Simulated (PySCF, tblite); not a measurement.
# C₄H₇AsN radical: geometry, infrared bands and EPR parameters

Wanted: the infrared bands and EPR parameters of C₄H₇AsN radical (`[CH2][AsH]CCC#N`), by calculation.

The runs use tblite 0.8.0 and PySCF 2.14.0, with density-fitted response routines of our own; the level of theory stands in each step. All values are computed, except where a source is named. Atoms are numbered from 0 throughout.

## (1) The starting structure

13 atoms, charge 0, multiplicity 2; geometry from: force field or distance geometry start.

Bonds of the start (Å): C0–As1 1.97, As1–C2 1.96, C2–C3 1.53, C3–C4 1.47, C4–N5 1.17, C0–H6 1.09, C0–H7 1.09, As1–H8 1.54, C2–H9 1.13, C2–H10 1.10, C3–H11 1.12, C3–H12 1.10.

## (2) Relaxing the molecule with GFN2-xTB

The job: settings as JSON, then the geometry in Å.

```
{"job": {"kind": "relax", "xc": "GFN2-xTB", "basis": "xTB"}, "charge": 0, "multiplicity": 2}
C      2.465600    -0.426000    -0.291100
As     1.059300     0.463700     0.767000
C     -0.574300    -0.612200     0.861200
C     -1.361500    -0.430700    -0.433800
C     -1.722600     0.982900    -0.623000
N     -2.026900     2.102200    -0.800900
H      3.386100    -0.355300     0.295000
H      2.584900     0.033500    -1.272500
H      0.808500     1.932000     0.386600
H     -1.201100    -0.162700     1.686900
H     -0.365100    -1.676500     1.047900
H     -2.294500    -1.042900    -0.364400
H     -0.762900    -0.807600    -1.276500
```

The run is started by

```console
$ OMP_NUM_THREADS=1 python probes_run.py task.json out
```

The driver reads the jobs from task.json and runs them one after another.

Log:

```text
step      E/eV     max force
  0    -468.97583    3.679
  1    -468.94800   10.470
  2    -469.36087    1.687
  3    -469.52072    1.333
  4    -469.75043    2.379
  5    -469.82883    1.363
  6    -469.94436    0.963
  7    -469.97936    0.939
  8    -470.01345    0.457
  9    -470.03691    0.546
 10    -470.05865    0.634
 11    -470.06937    0.352
 12    -470.07975    0.280
 13    -470.08887    0.429
 14    -470.09835    0.488
 15    -470.10700    0.320
 16    -470.11435    0.267
 17    -470.12012    0.232
 18    -470.12601    0.329
 19    -470.13432    0.278
 20    -470.14414    0.287
 21    -470.15367    0.251
 22    -470.16247    0.261
 23    -470.17172    0.300
 24    -470.18262    0.353
 25    -470.19266    0.265
 26    -470.19978    0.227
 27    -470.20504    0.213
 28    -470.21107    0.244
 29    -470.21846    0.277
 30    -470.22485    0.220
 31    -470.23037    0.245
 32    -470.23295    0.246
 33    -470.23972    0.273
 34    -470.24636    0.220
 35    -470.25562    0.185
 36    -470.26017    0.223
 37    -470.26766    0.304
 38    -470.27702    0.384
 39    -470.28493    0.315
 40    -470.27855    0.614
 41    -470.29056    0.171
 42    -470.29155    0.273
 43    -470.29381    0.155
 44    -470.29836    0.168
 45    -470.30090    0.197
 46    -470.30400    0.148
 47    -470.30578    0.140
 48    -470.30752    0.114
 49    -470.30892    0.107
 50    -470.31006    0.088
 51    -470.31111    0.058
 52    -470.31164    0.068
 53    -470.31219    0.054
 54    -470.31253    0.057
 55    -470.31287    0.071
 56    -470.31329    0.071
 57    -470.31373    0.055
 58    -470.31404    0.041
 59    -470.31422    0.036
 60    -470.31435    0.039
 61    -470.31448    0.037
 62    -470.31460    0.029
 63    -470.31468    0.029
 64    -470.31476    0.038
 65    -470.31485    0.036
 66    -470.31496    0.041
 67    -470.31505    0.030
 68    -470.31509    0.016
 69    -470.31511    0.012
 70    -470.31513    0.012
 71    -470.31515    0.013
 72    -470.31517    0.016
 73    -470.31520    0.017
 74    -470.31524    0.016
 75    -470.31527    0.017
 76    -470.31531    0.015
 77    -470.31534    0.013
 78    -470.31537    0.014
 79    -470.31540    0.018
 80    -470.31546    0.027
 81    -470.31553    0.037
 82    -470.31562    0.037
 83    -470.31574    0.029
 84    -470.31586    0.036
 85    -470.31598    0.044
 86    -470.31610    0.045
 87    -470.31624    0.041
 88    -470.31639    0.032
 89    -470.31651    0.020
 90    -470.31659    0.015
 91    -470.31662    0.014
 92    -470.31664    0.014
 93    -470.31667    0.014
 94    -470.31672    0.017
 95    -470.31677    0.028
 96    -470.31683    0.028
 97    -470.31687    0.023
 98    -470.31692    0.016
 99    -470.31697    0.015
100    -470.31700    0.017
101    -470.31702    0.011
102    -470.31702    0.008
```

Along the way: (not every step is listed) (the energy doesn't fall at every step)

| step | energy from step 0 (eV) | largest force (eV/Å) |
| --- | --- | --- |
| 0 | 0.0000 | 3.6791 |
| 1 | 0.0278 | 10.4703 |
| 2 | -0.3850 | 1.6866 |
| 3 | -0.5449 | 1.3334 |
| 4 | -0.7746 | 2.3786 |
| 5 | -0.8530 | 1.3625 |
| 6 | -0.9685 | 0.9633 |
| 7 | -1.0035 | 0.9390 |
| 8 | -1.0376 | 0.4567 |
| 16 | -1.1385 | 0.2674 |
| 24 | -1.2068 | 0.3525 |
| 32 | -1.2571 | 0.2464 |
| 40 | -1.3027 | 0.6143 |
| 48 | -1.3317 | 0.1141 |
| 56 | -1.3375 | 0.0705 |
| 64 | -1.3389 | 0.0379 |
| 72 | -1.3393 | 0.0159 |
| 80 | -1.3396 | 0.0268 |
| 88 | -1.3406 | 0.0317 |
| 96 | -1.3410 | 0.0279 |
| 97 | -1.3410 | 0.0228 |
| 98 | -1.3411 | 0.0165 |
| 99 | -1.3411 | 0.0147 |
| 100 | -1.3412 | 0.0171 |
| 101 | -1.3412 | 0.0110 |
| 102 | -1.3412 | 0.0081 |

Close pairs (by a distance rule), those that changed most:

| bond | before (Å) | after (Å) | change (Å) |
| --- | --- | --- | --- |
| C0–As1 | 1.972 | 1.878 | -0.094 |
| As1–C2 | 1.958 | 1.998 | +0.040 |
| As1–H8 | 1.537 | 1.498 | -0.039 |
| C2–H9 | 1.130 | 1.093 | -0.037 |
| C3–C4 | 1.471 | 1.439 | -0.032 |
| C4–N5 | 1.173 | 1.143 | -0.030 |
| C3–H11 | 1.118 | 1.096 | -0.022 |
| C0–H6 | 1.094 | 1.083 | -0.010 |

The final coordinates are the input of the step that follows.

## (3) Harmonic vibrations with GFN2-xTB

The job: settings as JSON, then the geometry in Å.

```
{"job": {"kind": "ir", "xc": "GFN2-xTB", "basis": "xTB"}, "charge": 0, "multiplicity": 2}
C      2.095882    -0.120397    -0.409386
As     1.190385     0.628002     1.056285
C     -0.482033    -0.463015     0.980979
C     -1.144671    -0.454158    -0.397435
C     -1.652128     0.855499    -0.711934
N     -2.055468     1.901352    -0.937647
H      2.328948    -1.178198    -0.386331
H      2.825182     0.470578    -0.945058
H      0.671443     1.839998     0.344485
H     -1.179000    -0.095896     1.738188
H     -0.211370    -1.488715     1.249713
H     -1.979527    -1.162959    -0.435111
H     -0.412032    -0.731604    -1.164477
```

Log:

```text
mode    cm-1     km/mol
  1      45.8      3.17
  2      88.0      5.56
  3     156.6      3.93
  4     210.7      2.05
  5     228.8      2.45
  6     268.8      3.71
  7     378.2      2.29
  8     516.8     29.96
  9     539.0      8.73
 10     571.9     24.44
 11     627.8     15.30
 12     646.3     53.57
 13     698.0     10.98
 14     808.8     62.70
 15     831.1     51.51
 16     904.0     17.45
 17     936.6      1.51
 18    1057.9      6.81
 19    1097.0      4.07
 20    1147.9      2.05
 21    1239.9      3.05
 22    1298.0      7.65
 23    1367.3      3.00
 24    1411.3      9.33
 25    1443.2      0.26
 26    1929.6    535.08
 27    2407.6    172.41
 28    2917.4      7.29
 29    2928.0     29.38
 30    2933.9     37.17
 31    2957.8     39.04
 32    3012.8     33.54
 33    3055.9     32.48
```

Which atoms move in the most intense modes:

| cm⁻¹ | km/mol | atoms |
| --- | --- | --- |
| 646 | 53.6 | C0 28 %, H7 26 %, H6 19 %, H8 16 % |
| 809 | 62.7 | H8 36 %, C2 24 %, H10 17 %, H9 11 % |
| 831 | 51.5 | H8 42 %, H6 23 %, C0 16 %, H7 13 % |
| 1930 | 535.1 | H8 99 % |
| 2408 | 172.4 | C4 60 %, N5 39 % |
| 2934 | 37.2 | H11 53 %, H10 27 %, H12 13 % |
| 2958 | 39.0 | H9 88 % |
| 3013 | 33.5 | H6 81 %, H7 14 % |

## (4) g tensor and hyperfine couplings: B3LYP/def2-TZVP-core+pcH-1

Same as in step 3 but for these lines:

```diff
@@ -1,2 +1,2 @@
-{"job": {"kind": "ir", "xc": "GFN2-xTB", "basis": "xTB"}, "charge": 0, "multiplicity": 2}
+{"job": {"kind": "epr", "basis": "pcH-1"}, "charge": 0, "multiplicity": 2}
 C      2.095882    -0.120397    -0.409386
```

Method: UKS B3LYP, def2-TZVP-core on As, pcH-1 on C H N, non-relativistic, mean-field spin-orbit, GIAO.

Log:

```text
UKS, coarse grid
  cycle   1  E = -2447.15047277  |g| = 1.40e+00
  cycle   2  E = -2446.96436899  |g| = 9.74e-01
  cycle   3  E = -2447.00498731  |g| = 7.90e-01
  cycle   4  E = -2447.24078475  |g| = 2.22e-01
  cycle   5  E = -2447.25627268  |g| = 5.03e-02
  cycle   6  E = -2447.25739877  |g| = 1.63e-02
  cycle   7  E = -2447.25755471  |g| = 4.30e-03
  cycle   8  E = -2447.25756622  |g| = 2.07e-03
  cycle   9  E = -2447.25756988  |g| = 7.76e-04
UKS, final grid
  cycle   1  E = -2447.25759735  |g| = 1.12e-03
  cycle   2  E = -2447.25759607  |g| = 2.06e-03
  cycle   3  E = -2447.25759794  |g| = 3.46e-04
  cycle   4  E = -2447.25759799  |g| = 5.81e-05
  cycle   5  E = -2447.25759800  |g| = 4.54e-05
  cycle   6  E = -2447.25759800  |g| = 9.20e-06
E = -2447.25759800 Eh   <S^2> = 0.7551 (exact 0.7500)
g shifts (ppm)      1          2          3
  rmc          -147       -147       -147
  gc              5         37         11
  oz_so       -3080         82       6750
  total       -3221        -27       6615
hyperfine (MHz)  atom isotope    a_iso     a_fc   dipolar eigenvalues
    0   13C     123.47     122.97    -71.87    -71.51    143.38
    1  75As     183.51     185.39    -41.66    -25.30     66.96
    2   13C      44.77      44.79     -4.53     -3.80      8.33
    3   13C      -2.38      -2.41     -1.90     -0.38      2.28
    4   13C       0.68       0.68     -0.36     -0.35      0.70
    5   14N       0.06       0.06     -0.17     -0.02      0.18
    6    1H     -42.44     -42.59    -33.66     -1.63     35.29
    7    1H     -49.37     -49.52    -33.78     -1.77     35.55
    8    1H      69.94      69.97     -3.16     -2.46      5.62
    9    1H      -4.31      -4.30     -3.01     -1.59      4.59
   10    1H      -3.67      -3.67     -2.82     -1.42      4.24
   11    1H       0.64       0.64     -1.78     -0.80      2.58
   12    1H      -1.68      -1.68     -5.78     -3.76      9.54
```

Run time: 2.4 min. Hardware: 1 thread of Arm Neoverse V2, shared host; peak memory 1.1 GiB.

Principal g values 1.99910, 2.00229, 2.00893; g(iso) = 2.00344, against 2.00232 for a free electron.

Hyperfine couplings; where a row names several nuclei, a(iso) is their mean (it holds for fast rotation or exchange) and the dipolar term the largest among them:

| nuclei | isotope | a(iso) (MHz) | a(iso) (G, at g = 2.0023) | largest dipolar term (MHz) |
| --- | --- | --- | --- | --- |
| As1 | 75As | 183.5 | 65.5 | 67.0 |
| C0 | 13C | 123.5 | 44.1 | 143.4 |
| H8 | 1H | 69.9 | 25.0 | 5.6 |
| H6, H7 | 1H | -45.9 | -16.4 | 35.5 |
| C2 | 13C | 44.8 | 16.0 | 8.3 |
| H9, H10 | 1H | -4.0 | -1.4 | 4.6 |
| C3 | 13C | -2.4 | -0.8 | 2.3 |
| C4 | 13C | 0.7 | 0.2 | 0.7 |
| H11, H12 | 1H | -0.5 | -0.2 | 9.5 |
| N5 | 14N | 0.1 | 0.0 | 0.2 |

Mulliken spin populations:

C0 0.96; As1 0.03; C2 0.04; C3 0.01; C4 0.00; N5 0.00; H6 -0.03; H7 -0.04; H8 0.03; H9 0.00; H10 0.00; H11 0.00; H12 0.01

In first order the couplings over 0.8 MHz of 75As, 1H give 72 distinct lines over 257.0 G, if the averaged nuclei exchange fast.

The fields below are evaluated on a grid from the run's orbitals.

ELF in a plane through or near 5 of the atoms.

Ten even steps from '0' (0.00) to '9' (1.00):
```
0000000000000000000000000000
0000000000000000000000000000
0000000000000000000000000000
0000000000000110000000000000
0000000000003774000000000000
0000001210004885000000000000
0000026872002662012430000000
0000158996100223357861000000
0000158997410147567740000000
0000135735740136125300000000
0000267572861024698521000000
0001699977861003842563100000
0001899984310003622774310000
0000699951000003788676520000
0000156410000002575188620000
0000000000000001478998620000
0000000000000000367886400000
0000000000000000024552100000
0000000000000000000000000000
0000000000000000000000000000
```
The map spans 10.8 Å across and 9.3 Å up, centred on the molecule. Atoms in the plane (x, y in Å): C0 (-2.1, -0.2), C3 (1.1, 0.3), C4 (1.7, -1.0), N5 (2.1, -2.0), H7 (-2.8, -1.0).

log10 of the density (e/Å³) in the same plane.

Ten even steps from ' ' (-4.0) to '@' (1.8):
```
                                                        
                                                        
                          ........                      
                      ..::::::::::....                  
              ........::----------::::....              
        ..::::----::::--====++====------::....          
      ..::----======----==++++++++======--::..          
      ..--====++++++======++++******++++==--::..        
    ..::--==++**##**++++==++****####**++==--::..        
    ..::--++++**####**++++++**##%%##**++==--::..        
    ..--==++**##@@##**++++++++**####****++==--::        
    ..--==++**####****++======++**####**++==--::..      
    ..::==++******++++========++**##@@##**++==--::      
    ..::--====++======------==++**########++==--::      
      ..::--------------------==++**##%%##++++--::      
          ..............::::::--==++******++==--..      
                        ....::--====++++++==--::..      
                              ..::----==----::..        
                                  ....::....            
                                                        
```
The map spans 10.8 Å across and 9.3 Å up, centred on the molecule. Atoms in the plane (x, y in Å): C0 (-2.1, -0.2), C3 (1.1, 0.3), C4 (1.7, -1.0), N5 (2.1, -2.0), H7 (-2.8, -1.0).

On the surface of density 0.002 e/bohr³ the electrostatic potential runs from -1.82 V near N5 to 1.27 V near H11.

The spin density lies nearest to C0 59 %; As1 13 %; H6, H7 about 8 % each.

## (5) Summary of results

| quantity | value |
| --- | --- |
| strongest single infrared mode (GFN2-xTB) | 1930 cm⁻¹, 535 km/mol |
| zero-point energy (GFN2-xTB) | 58.1 kcal/mol |
| g(iso) (B3LYP) | 2.00344 |
| ⟨S²⟩ | 0.755 (exact 0.75) |
| largest a(iso) (averaged by class) | 75As on As1, 183.5 MHz |
| surface potential, least and greatest | -1.82 V and 1.27 V |

What this shows: Relaxing lowered the energy by 1.341 eV in 102 steps; the close pair that moved most is C0–As1, from 1.972 to 1.878 Å. No mode is imaginary among the 33: a minimum at this level. The strongest single mode, at 1930 cm⁻¹, moves mainly H8. Unscaled tight-binding wavenumbers are off by several per cent, some by more. Its intensities can rank the bands wrongly. C0 carries the largest spin population, 0.96 e. The isotropic g lies 1.1 ppt above the free-electron value. The hyperfine terms hold no scalar relativity, which the heavier nuclei need.
